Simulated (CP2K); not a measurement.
# revPBE-D3(BJ)/TZV2P-MOLOPT-PBE-GTH (core potential) run of CH6O2Si (SMILES C[SiH](O)O)

What is the energy change on altering one bond length of CH6O2Si at revPBE-D3(BJ)/TZV2P-MOLOPT-PBE-GTH (core potential)? 

The calculation is run with CP2K 2026.2.

## Step 1: The system as given

CH6O2Si has 10 atoms, charge 0, and is taken as a singlet. SMILES: `C[SiH](O)O`. The shape is that of a PBE0-D4/def2-TZVP optimisation. This is one conformer, not always the lowest.

Bond lengths: C1–Si2 1.852 Å, Si2–O3 1.647 Å, Si2–O4 1.646 Å, C1–H5 1.093 Å, C1–H6 1.093 Å, C1–H7 1.092 Å, Si2–H8 1.484 Å, O3–H9 0.958 Å, O4–H10 0.958 Å. Some angles: C1–Si2–O3 105.2°, C1–Si2–O4 112.8°, O3–Si2–O4 112.2°, C1–Si2–H8 113.0°, O3–Si2–H8 110.8°, O4–Si2–H8 103.1°, Si2–C1–H5 111.0°, Si2–C1–H6 110.6°, Si2–C1–H7 110.8°, Si2–O3–H9 117.2°.

## Step 2: The energy at revPBE-D3(BJ)/TZV2P-MOLOPT-PBE-GTH (core potential)

molecule.inp

```
&GLOBAL
    PROJECT_NAME molecule
    RUN_TYPE ENERGY
    PRINT_LEVEL MEDIUM
&END

&FORCE_EVAL
    METHOD QUICKSTEP
    &DFT
        BASIS_SET_FILE_NAME BASIS_MOLOPT_UZH
        POTENTIAL_FILE_NAME POTENTIAL_UZH
        &QS
            METHOD GPW
            EPS_DEFAULT 1.0E-10
        &END
        &MGRID
            CUTOFF 400
            REL_CUTOFF 50
            NGRIDS 4
        &END
        &POISSON
            PERIODIC NONE
            POISSON_SOLVER MULTIPOLE
        &END
        &SCF
            SCF_GUESS ATOMIC
            EPS_SCF 1.0E-06
            MAX_SCF 100
            ADDED_MOS 10
            &DIAGONALIZATION
                ALGORITHM STANDARD
            &END
            &MIXING
                METHOD PULAY_MIXING
                ALPHA 0.2
                NBUFFER 4
            &END
        &END
        &XC
            &XC_FUNCTIONAL
                &PBE
                    PARAMETRIZATION REVPBE
                &END
            &END
            &VDW_POTENTIAL
                POTENTIAL_TYPE PAIR_POTENTIAL
                &PAIR_POTENTIAL
                    TYPE DFTD3(BJ)
                    PARAMETER_FILE_NAME dftd3.dat
                    REFERENCE_FUNCTIONAL revPBE
                    R_CUTOFF 15
                &END
            &END
        &END
        &PRINT
            &MOMENTS
                PERIODIC F
                REFERENCE COM
                MAX_MOMENT 1
            &END
            &MO ON
                ENERGIES T
                OCCUPATION_NUMBERS T
                NDIGITS 6
                &EACH
                    QS_SCF 0
                &END
                ADD_LAST NUMERIC
            &END
            &HIRSHFELD OFF
            &END
        &END
    &END
    &SUBSYS
        # vacuum box
        &CELL
            ABC 10.4 9.7 10.3
            PERIODIC NONE
        &END
        &COORD
            C     -1.293000     0.347800    -0.146400
            Si     0.517500     0.180000     0.206800
            O      0.650400    -1.156000     1.160800
            O      1.425000     0.058500    -1.161600
            H     -1.681100    -0.549800    -0.635600
            H     -1.853400     0.489100     0.780800
            H     -1.484400     1.203800    -0.797400
            H      1.088600     1.369900     0.884700
            H      1.521500    -1.366900     1.499800
            H      1.192100    -0.627600    -1.788900
        &END
        &TOPOLOGY
            &CENTER_COORDINATES
            &END
        &END
        &KIND C
            BASIS_SET TZV2P-MOLOPT-PBE-GTH-q4
            POTENTIAL GTH-PBE-q4
        &END
        &KIND Si
            BASIS_SET TZV2P-MOLOPT-PBE-GTH-q4
            POTENTIAL GTH-PBE-q4
        &END
        &KIND O
            BASIS_SET TZV2P-MOLOPT-PBE-GTH-q6
            POTENTIAL GTH-PBE-q6
        &END
        &KIND H
            BASIS_SET TZV2P-MOLOPT-PBE-GTH-q1
            POTENTIAL GTH-PBE-q1
        &END
    &END
&END
```

The run is started by

```console
$ OMP_NUM_THREADS=1 cp2k.psmp molecule.inp > molecule.out
```

The log of the run:

```text
CP2K| version string:                                       CP2K version 2026.2
[...]
 GLOBAL| Method name                                                        CP2K
[...]
 GLOBAL| Run type                                                         ENERGY
[...]
 DFT| Spin restricted Kohn-Sham (RKS) calculation                            RKS
 DFT| Multiplicity                                                             1
[...]
 DFT| Charge                                                                   0
[...]
 FUNCTIONAL| PBE:
[...]
 QS| Method:                                                                 GPW
[...]
 QS| Density cutoff [a.u.]:                                                200.0
[...]
 QS| Relative density cutoff [a.u.]:                                        25.0
[...]
                             - Atoms:                                         10
[...]
                             - Spherical basis functions:                    200
[...]
 Number of electrons:                                                         26
[...]
     1 NoMix/Diag. 0.20E+00    1.3     0.78444595       -44.8997100468 -4.49E+01
[...]
    28 Pulay/Diag. 0.20E+00    1.4     0.00000051       -45.4152013612 -8.34E-07
  *** SCF run converged in    28 steps ***
[...]
  Overlap energy of the core charge distribution:               0.00000098362643
  Self energy of the core charge distribution:               -115.11126777899752
  Core Hamiltonian energy:                                     33.46854003810285
  Hartree energy:                                              48.55987596908001
  Exchange-correlation energy:                                -12.31631616197134
  Dispersion energy:                                           -0.01603441100330
  Total energy:                                               -45.41520136116286
[...]
                     Mulliken Population Analysis
 #  Atom  Element  Kind  Atomic population                           Net charge
       1     C        1          4.043029                             -0.043029
       2     Si       2          3.303315                              0.696685
       3     O        3          6.398331                             -0.398331
       4     O        3          6.387001                             -0.387001
       5     H        4          1.003732                             -0.003732
       6     H        4          0.994141                              0.005859
       7     H        4          1.001708                             -0.001708
       8     H        4          1.107240                             -0.107240
       9     H        4          0.878210                              0.121790
      10     H        4          0.883292                              0.116708
 # Total charge                             26.000000                 -0.000000
[...]
  Dipole moment [Debye]
    X= -0.2223659E+00 Y= -0.7581601E+00 Z= -0.4024099E+00  Total=      0.8866719
 ENERGY| Total FORCE_EVAL ( QS ) energy [hartree]            -45.415201361162865
[...]
```

Run time: 41 s. Hardware: 1 thread of Arm Neoverse V1, shared host; peak memory 1.1 GiB.

## Step 3: The distorted shape at the same level

job.inp

```
&GLOBAL
 PROJECT job
 RUN_TYPE ENERGY
 PRINT_LEVEL MEDIUM
&END GLOBAL

&FORCE_EVAL
 METHOD QS
 &DFT
  BASIS_SET_FILE_NAME BASIS_MOLOPT_UZH
  POTENTIAL_FILE_NAME POTENTIAL_UZH
  CHARGE 0
  MULTIPLICITY 1
  &QS
   METHOD GPW
   EPS_DEFAULT 1.0E-10
  &END QS
  &MGRID
   CUTOFF 400
   REL_CUTOFF 50
   NGRIDS 4
  &END MGRID
  &POISSON
   PERIODIC NONE
   POISSON_SOLVER MULTIPOLE
  &END POISSON
  &SCF
   SCF_GUESS ATOMIC
   EPS_SCF 1.0E-06
   MAX_SCF 40
   &OT ON
    MINIMIZER CG
    PRECONDITIONER FULL_ALL
   &END OT
   &OUTER_SCF
    EPS_SCF 1.0E-06
    MAX_SCF 8
   &END OUTER_SCF
  &END SCF
  &XC
   &XC_FUNCTIONAL
    &PBE
     PARAMETRIZATION REVPBE
    &END PBE
   &END XC_FUNCTIONAL
   &VDW_POTENTIAL
    POTENTIAL_TYPE PAIR_POTENTIAL
    &PAIR_POTENTIAL
     TYPE DFTD3(BJ)
     PARAMETER_FILE_NAME dftd3.dat
     REFERENCE_FUNCTIONAL revPBE
     R_CUTOFF 15
    &END PAIR_POTENTIAL
   &END VDW_POTENTIAL
  &END XC
  &PRINT
   &MOMENTS
    PERIODIC F
    REFERENCE COM
    MAX_MOMENT 1
   &END MOMENTS
   &MO_CUBES
    NLUMO 5
    NHOMO -1
    WRITE_CUBE F
   &END MO_CUBES
   &HIRSHFELD OFF
   &END HIRSHFELD
  &END PRINT
 &END DFT
 &SUBSYS
  &CELL
   ABC [angstrom] 10.5 9.7 10.3
   PERIODIC NONE
  &END CELL
  &COORD
   C     -1.208918     0.326600    -0.285516
   Si     0.601582     0.158800     0.067684
   O      0.734482    -1.177200     1.021684
   O      1.509082     0.037300    -1.300716
   H     -1.597018    -0.571000    -0.774716
   H     -1.853400     0.489100     0.780800
   H     -1.400318     1.182600    -0.936516
   H      1.172682     1.348700     0.745584
   H      1.605582    -1.388100     1.360684
   H      1.276182    -0.648800    -1.928016
  &END COORD
  &TOPOLOGY
   &CENTER_COORDINATES
   &END CENTER_COORDINATES
  &END TOPOLOGY
  &KIND C
   BASIS_SET TZV2P-MOLOPT-PBE-GTH-q4
   POTENTIAL GTH-PBE-q4
  &END KIND
  &KIND Si
   BASIS_SET TZV2P-MOLOPT-PBE-GTH-q4
   POTENTIAL GTH-PBE-q4
  &END KIND
  &KIND O
   BASIS_SET TZV2P-MOLOPT-PBE-GTH-q6
   POTENTIAL GTH-PBE-q6
  &END KIND
  &KIND H
   BASIS_SET TZV2P-MOLOPT-PBE-GTH-q1
   POTENTIAL GTH-PBE-q1
  &END KIND
 &END SUBSYS
&END FORCE_EVAL
```

The run is started by

```console
$ OMP_NUM_THREADS=1 cp2k.psmp job.inp > job.out
```

The log of the run, cut to the lines that bear on the results:

```text
CP2K| version string:                                       CP2K version 2026.2
[...]
 GLOBAL| Method name                                                        CP2K
[...]
 GLOBAL| Run type                                                         ENERGY
[...]
 DFT| Spin restricted Kohn-Sham (RKS) calculation                            RKS
 DFT| Multiplicity                                                             1
[...]
 DFT| Charge                                                                   0
[...]
 FUNCTIONAL| PBE:
[...]
 QS| Method:                                                                 GPW
[...]
 QS| Density cutoff [a.u.]:                                                200.0
[...]
 QS| Relative density cutoff [a.u.]:                                        25.0
[...]
                             - Atoms:                                         10
[...]
                             - Spherical basis functions:                    200
[...]
 Number of electrons:                                                         26
[...]
     1 OT CG       0.15E+00    1.4     0.10710794       -42.6127235375 -4.26E+01
[...]
    23 OT CG       0.12E+00    1.5     0.00000095       -45.4042381708 -4.91E-10
  *** SCF run converged in    23 steps ***
[...]
  Overlap energy of the core charge distribution:               0.00000068627456
  Self energy of the core charge distribution:               -115.11126777899752
  Core Hamiltonian energy:                                     33.32886015789681
  Hartree energy:                                              48.66112534473530
  Exchange-correlation energy:                                -12.26696403078288
  Dispersion energy:                                           -0.01599254988911
  Total energy:                                               -45.40423817076282
[...]
                     Mulliken Population Analysis
 #  Atom  Element  Kind  Atomic population                           Net charge
       1     C        1          4.029558                             -0.029558
       2     Si       2          3.303124                              0.696876
       3     O        3          6.396980                             -0.396980
[...]
  Dipole moment [Debye]
    X= -0.1636599E+00 Y= -0.7738273E+00 Z= -0.4779803E+00  Total=      0.9241528
[...]
 HOMO - LUMO gap [eV] :    6.757646
 ENERGY| Total FORCE_EVAL ( QS ) energy [hartree]            -45.404238170762824
[...]
```

Run time: 58 s. Hardware: 1 thread of Arm Neoverse V1, shared host; peak memory 0.81 GiB.

## Step 4: Outcome

Level: revPBE-D3(BJ)/TZV2P-MOLOPT-PBE-GTH (core potential).

| quantity | value |
| --- | --- |
| first shape: total energy | -45.41520 Eh |
| first shape: dipole moment | 0.89 D |
| first shape: HOMO energy | -7.04 eV |
| first shape: LUMO energy | -0.24 eV |
| first shape: HOMO–LUMO gap | 6.80 eV |
| first shape: dispersion energy | -42.10 kJ/mol |
| distorted shape: total energy | -45.40424 Eh |
| distorted shape: dipole moment | 0.92 D |
| distorted shape: HOMO energy | -7.05 eV |
| distorted shape: LUMO energy | -0.29 eV |
| distorted shape: HOMO–LUMO gap | 6.76 eV |
| distorted shape: dispersion energy | -41.99 kJ/mol |
| energy change with the C1–H6 bond stretched from 1.093 to 1.257 Å | 0.298 eV |

In words: With the C1–H6 bond stretched from 1.093 to 1.257 Å the energy rises by 0.30 eV (28.8 kJ/mol). The first shape isn't relaxed at this level, so the change isn't measured from a minimum.
